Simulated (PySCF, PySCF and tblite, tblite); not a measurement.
# C8H8O3: conformers and averaged spectra

Which conformers does C8H8O3 (`CC(=O)O[C@]12C=C[C@H](C=C1)O2`) populate, and what do their averaged NMR parameters look like?

Programs: PySCF 2.14.0 with density-fitted response routines of our own, and tblite 0.8.0. All values are computed, except where a source is named. Atoms count from 0 throughout.

## Step 1: The molecule as given

19 atoms, charge 0, multiplicity 1; geometry from: MMFF94s geometry.

Bonds of the start (Å): C0–C1 1.51, C0–H11 1.09, C0–H12 1.09, C0–H13 1.09, C1–O2 1.23, C1–O3 1.35, C4–C5 1.51, C4–C9 1.52, C4–O10 1.45, C5–C6 1.34, C5–H14 1.07, C6–C7 1.51, C6–H15 1.08, C7–C8 1.51, C7–H16 1.09, C7–O10 1.45, C8–C9 1.34, C8–H17 1.08, C9–H18 1.08, O3–C4 1.40.

## Step 2: GFN2-xTB relaxation, conformer 1

The job: settings as JSON, then the geometry in Å.

```
{"job": {"xc": "GFN2-xTB", "basis": "xTB", "kind": "relax"}, "charge": 0, "multiplicity": 1}
C      3.162900     0.020600     1.276600
C      1.663900    -0.166400     1.199400
O      0.999800    -0.521100     2.167800
O      1.242800     0.075500    -0.063300
C     -0.144700     0.035600    -0.264100
C     -0.923100    -1.225800     0.027600
C     -2.205700    -0.832800     0.112500
C     -2.201500     0.655300    -0.154900
C     -1.793600     0.898500    -1.588700
C     -0.513000     0.514900    -1.659400
O     -0.941500     0.994100     0.470800
H      3.486800    -0.111300     2.311700
H      3.406500     1.038200     0.968600
H      3.658300    -0.717900     0.645500
H     -0.518400    -2.207900     0.140300
H     -3.072200    -1.451700     0.313000
H     -3.015900     1.253100     0.259500
H     -2.429600     1.257600    -2.384700
H      0.128400     0.500600    -2.524200
```

Started as:

```bash
$ OMP_NUM_THREADS=1 python ens_run.py task.json out
```

One launch serves the whole session.

What it wrote:

```text
step      E/eV     max force
  0    -907.14459    2.474
  1    -907.25152    2.675
  2    -907.31874    0.501
  3    -907.33356    0.345
  4    -907.34477    0.267
  5    -907.35080    0.179
  6    -907.35783    0.154
  7    -907.36273    0.145
  8    -907.36650    0.137
  9    -907.36864    0.122
 10    -907.37028    0.115
 11    -907.37210    0.128
 12    -907.37443    0.090
 13    -907.37564    0.073
 14    -907.37649    0.063
 15    -907.37719    0.058
 16    -907.37792    0.058
 17    -907.37847    0.054
 18    -907.37887    0.052
 19    -907.37921    0.041
 20    -907.37956    0.043
 21    -907.37989    0.048
 22    -907.38016    0.036
 23    -907.38016    0.036
 24    -907.38030    0.033
 25    -907.38069    0.048
 26    -907.38079    0.059
 27    -907.38099    0.046
 28    -907.38145    0.052
 29    -907.38164    0.060
 30    -907.38194    0.063
 31    -907.38241    0.045
 32    -907.38273    0.048
 33    -907.38324    0.054
 34    -907.38367    0.059
 35    -907.38402    0.049
 36    -907.38427    0.048
 37    -907.38455    0.044
 38    -907.38492    0.054
 39    -907.38529    0.049
 40    -907.38558    0.032
 41    -907.38580    0.029
 42    -907.38597    0.030
 43    -907.38612    0.031
 44    -907.38629    0.029
 45    -907.38645    0.023
 46    -907.38657    0.023
 47    -907.38663    0.018
 48    -907.38666    0.014
 49    -907.38669    0.011
 50    -907.38671    0.013
 51    -907.38673    0.013
 52    -907.38675    0.011
 53    -907.38676    0.009
 54    -907.38677    0.007
 55    -907.38677    0.007
 56    -907.38678    0.007
 57    -907.38679    0.007
 58    -907.38680    0.009
 59    -907.38681    0.011
 60    -907.38683    0.011
 61    -907.38684    0.009
 62    -907.38686    0.010
 63    -907.38687    0.010
 64    -907.38689    0.012
 65    -907.38690    0.013
 66    -907.38692    0.011
 67    -907.38694    0.012
 68    -907.38697    0.021
 69    -907.38700    0.019
 70    -907.38704    0.016
 71    -907.38707    0.012
 72    -907.38710    0.010
 73    -907.38712    0.018
 74    -907.38713    0.013
 75    -907.38715    0.011
 76    -907.38716    0.009
 77    -907.38718    0.010
 78    -907.38720    0.012
 79    -907.38722    0.011
 80    -907.38723    0.009
 81    -907.38724    0.008
 82    -907.38725    0.010
 83    -907.38726    0.011
 84    -907.38728    0.008
 85    -907.38729    0.008
 86    -907.38730    0.011
 87    -907.38732    0.011
 88    -907.38733    0.009
 89    -907.38735    0.011
 90    -907.38738    0.016
 91    -907.38744    0.025
 92    -907.38755    0.043
 93    -907.38770    0.045
 94    -907.38785    0.032
 95    -907.38790    0.027
 96    -907.38785    0.071
 97    -907.38802    0.019
 98    -907.38806    0.021
 99    -907.38829    0.057
100    -907.38845    0.028
101    -907.38856    0.020
102    -907.38864    0.059
103    -907.38879    0.034
104    -907.38888    0.019
105    -907.38904    0.034
106    -907.38910    0.022
107    -907.38916    0.018
108    -907.38927    0.025
109    -907.38931    0.027
110    -907.38937    0.017
111    -907.38943    0.013
112    -907.38945    0.014
113    -907.38949    0.013
114    -907.38953    0.018
115    -907.38960    0.022
116    -907.38967    0.024
117    -907.38974    0.019
118    -907.38981    0.033
119    -907.38990    0.023
120    -907.39000    0.023
121    -907.39010    0.020
122    -907.39015    0.026
123    -907.39023    0.021
124    -907.39029    0.034
125    -907.39039    0.019
126    -907.39048    0.021
127    -907.39058    0.016
128    -907.39064    0.015
129    -907.39064    0.030
130    -907.39069    0.011
131    -907.39070    0.009
132    -907.39073    0.008
133    -907.39076    0.008
134    -907.39078    0.007
135    -907.39079    0.007
136    -907.39080    0.006
137    -907.39080    0.005
138    -907.39081    0.005
139    -907.39081    0.004
140    -907.39082    0.004
141    -907.39082    0.003
```

Relaxing gained 0.246 eV and moved the atoms by 0.27 Å on average (rms).

GFN2-xTB relaxation, conformer 2:

The job: settings as JSON, then the geometry in Å.

```
{"job": {"xc": "GFN2-xTB", "basis": "xTB", "kind": "relax"}, "charge": 0, "multiplicity": 1}
C      3.274200    -0.192800    -0.918300
C      1.921200     0.364800    -0.541200
O      1.704400     1.547600    -0.375700
O      1.039500    -0.644500    -0.392700
C     -0.262000    -0.272100    -0.013900
C     -1.110600     0.461200    -1.044200
C     -2.386200     0.191000    -0.727700
C     -2.319600    -0.724300     0.475400
C     -1.769400    -0.003000     1.670900
C     -0.491900     0.271400     1.377400
O     -1.120000    -1.455300     0.103300
H      3.972100     0.630400    -1.032900
H      3.183000    -0.719300    -1.859600
H      3.636600    -0.857600    -0.135800
H     -0.748400     1.137400    -1.803800
H     -3.279800     0.578500    -1.175600
H     -3.150200    -1.419100     0.631200
H     -2.321000     0.278500     2.553800
H      0.218100     0.836500     1.966600
```

What it wrote:

```text
step      E/eV     max force
  0    -907.11447    1.887
  1    -907.23691    1.032
  2    -907.28170    0.807
  3    -907.30468    0.325
  4    -907.31830    0.349
  5    -907.32442    0.306
  6    -907.33142    0.237
  7    -907.34025    0.161
  8    -907.34336    0.163
  9    -907.34781    0.170
 10    -907.35058    0.127
 11    -907.35262    0.102
 12    -907.35384    0.098
 13    -907.35480    0.086
 14    -907.35589    0.070
 15    -907.35693    0.078
 16    -907.35774    0.062
 17    -907.35811    0.035
 18    -907.35811    0.035
 19    -907.35822    0.028
 20    -907.35843    0.043
 21    -907.35848    0.025
 22    -907.35853    0.032
 23    -907.35861    0.039
 24    -907.35863    0.024
 25    -907.35866    0.024
 26    -907.35872    0.016
 27    -907.35874    0.016
 28    -907.35878    0.016
 29    -907.35881    0.015
 30    -907.35885    0.015
 31    -907.35887    0.013
 32    -907.35890    0.016
 33    -907.35893    0.018
 34    -907.35896    0.014
 35    -907.35898    0.009
 36    -907.35899    0.007
 37    -907.35900    0.008
 38    -907.35901    0.008
 39    -907.35902    0.008
 40    -907.35904    0.009
 41    -907.35906    0.011
 42    -907.35907    0.010
 43    -907.35908    0.009
 44    -907.35909    0.007
 45    -907.35910    0.005
 46    -907.35911    0.006
 47    -907.35911    0.004
 48    -907.35911    0.003
```

Gain 0.245 eV; displacement 0.06 Å root mean square.

## Step 3: Shieldings, conformer 1: PBE0/pcSseg-1

The job: settings as JSON, then the geometry in Å.

```
{"job": {"xc": "PBE0", "basis": "pcSseg-1", "kind": "nmr", "pop": true}, "charge": 0, "multiplicity": 1}
C      3.139062     0.043912     1.310201
C      1.668253    -0.241899     1.190781
O      0.979207    -0.734965     2.034990
O      1.223837     0.136753    -0.032533
C     -0.140716     0.085276    -0.277136
C     -0.935820    -1.179040     0.096930
C     -2.189440    -0.766455     0.172029
C     -2.134398     0.729255    -0.156301
C     -1.792676     0.799568    -1.649507
C     -0.536465     0.395180    -1.730134
O     -0.880968     1.082670     0.416462
H      3.567226    -0.562636     2.102257
H      3.262721     1.095666     1.561107
H      3.636091    -0.143961     0.363454
H     -0.493543    -2.143504     0.230563
H     -3.089723    -1.304870     0.384002
H     -2.936569     1.359083     0.210829
H     -2.481195     1.094868    -2.414071
H      0.125312     0.264349    -2.559929
```

What it wrote:

```text
coarse grid: 16912 points
cycle   1  E = -534.2723245956  dE =  2.329e+00  |g| = 1.073e+00  |ddm| = 4.147e+00
cycle   2  E = -533.8587211658  dE =  4.136e-01  |g| = 1.850e+00  |ddm| = 2.074e+00
cycle   3  E = -534.4710189620  dE = -6.123e-01  |g| = 3.359e-01  |ddm| = 1.481e+00
cycle   4  E = -534.4913725620  dE = -2.035e-02  |g| = 9.198e-02  |ddm| = 2.789e-01
cycle   5  E = -534.4925782764  dE = -1.206e-03  |g| = 3.311e-02  |ddm| = 7.106e-02
cycle   6  E = -534.4928056370  dE = -2.274e-04  |g| = 7.640e-03  |ddm| = 3.051e-02
cycle   7  E = -534.4928153629  dE = -9.726e-06  |g| = 4.131e-03  |ddm| = 9.514e-03
cycle   8  E = -534.4928193727  dE = -4.010e-06  |g| = 7.430e-04  |ddm| = 3.795e-03
final grid: 166264 points
cycle   9  E = -534.5935719367  dE = -3.763e-05  |g| = 1.630e-02  |ddm| = 4.840e-02
cycle  10  E = -534.5935052882  dE =  6.665e-05  |g| = 2.534e-02  |ddm| = 2.775e-02
cycle  11  E = -534.5936198103  dE = -1.145e-04  |g| = 2.356e-03  |ddm| = 1.721e-02
cycle  12  E = -534.5936208040  dE = -9.937e-07  |g| = 6.027e-04  |ddm| = 1.977e-03
cycle  13  E = -534.5936208646  dE = -6.058e-08  |g| = 1.872e-04  |ddm| = 5.644e-04
cycle  14  E = -534.5936208715  dE = -6.897e-09  |g| = 4.894e-05  |ddm| = 1.840e-04
cycle  15  E = -534.5936208719  dE = -3.802e-10  |g| = 2.129e-05  |ddm| = 5.415e-05
converged SCF energy = -534.5936208719

GIAO shielding tensors (ppm)
atom      isotropic    diamagn.    paramagn.     s11        s22        s33       span
  0 C      163.174     248.967     -85.793    141.123    154.837    193.561     52.438
  1 C       12.473     248.292    -235.820    -97.255     65.428     69.245    166.500
  2 O     -136.858     403.561    -540.419   -450.841   -245.437    285.704    736.546
  3 O      110.242     403.268    -293.026    -49.977    182.913    197.789    247.766
  4 C       70.856     236.772    -165.916     52.739     64.430     95.398     42.659
  5 C       28.567     253.356    -224.790   -102.592     39.930    148.362    250.954
  6 C       35.079     254.912    -219.833    -93.300     48.128    150.410    243.710
  7 C      104.735     251.333    -146.598     83.538     93.600    137.067     53.530
  8 C       27.028     255.212    -228.184   -109.570     37.734    152.918    262.488
  9 C       31.812     249.548    -217.735    -95.111     46.390    144.159    239.269
 10 O       69.707     399.472    -329.766     39.775     45.626    123.719     83.944
 11 H       29.746      25.934       3.812     25.749     28.001     35.487      9.737
 12 H       29.260      27.300       1.959     25.939     27.838     34.002      8.063
 13 H       29.482      28.608       0.874     25.406     29.170     33.871      8.465
 14 H       24.284      32.344      -8.060     19.839     25.005     28.007      8.168
 15 H       24.532      32.381      -7.849     21.885     25.175     26.536      4.651
 16 H       26.593      32.269      -5.676     24.050     24.260     31.468      7.418
 17 H       24.231      31.804      -7.573     21.033     25.303     26.356      5.323
 18 H       24.461      30.864      -6.404     21.120     25.037     27.226      6.106
```

Wall time 2.7 min (1 thread of Intel Xeon at 2.50GHz, shared host); peak memory 1.1 GiB.

This run: HOMO -6.61 eV, LUMO -0.87 eV; dipole 2.26 D.

[end of part 1 of 2]
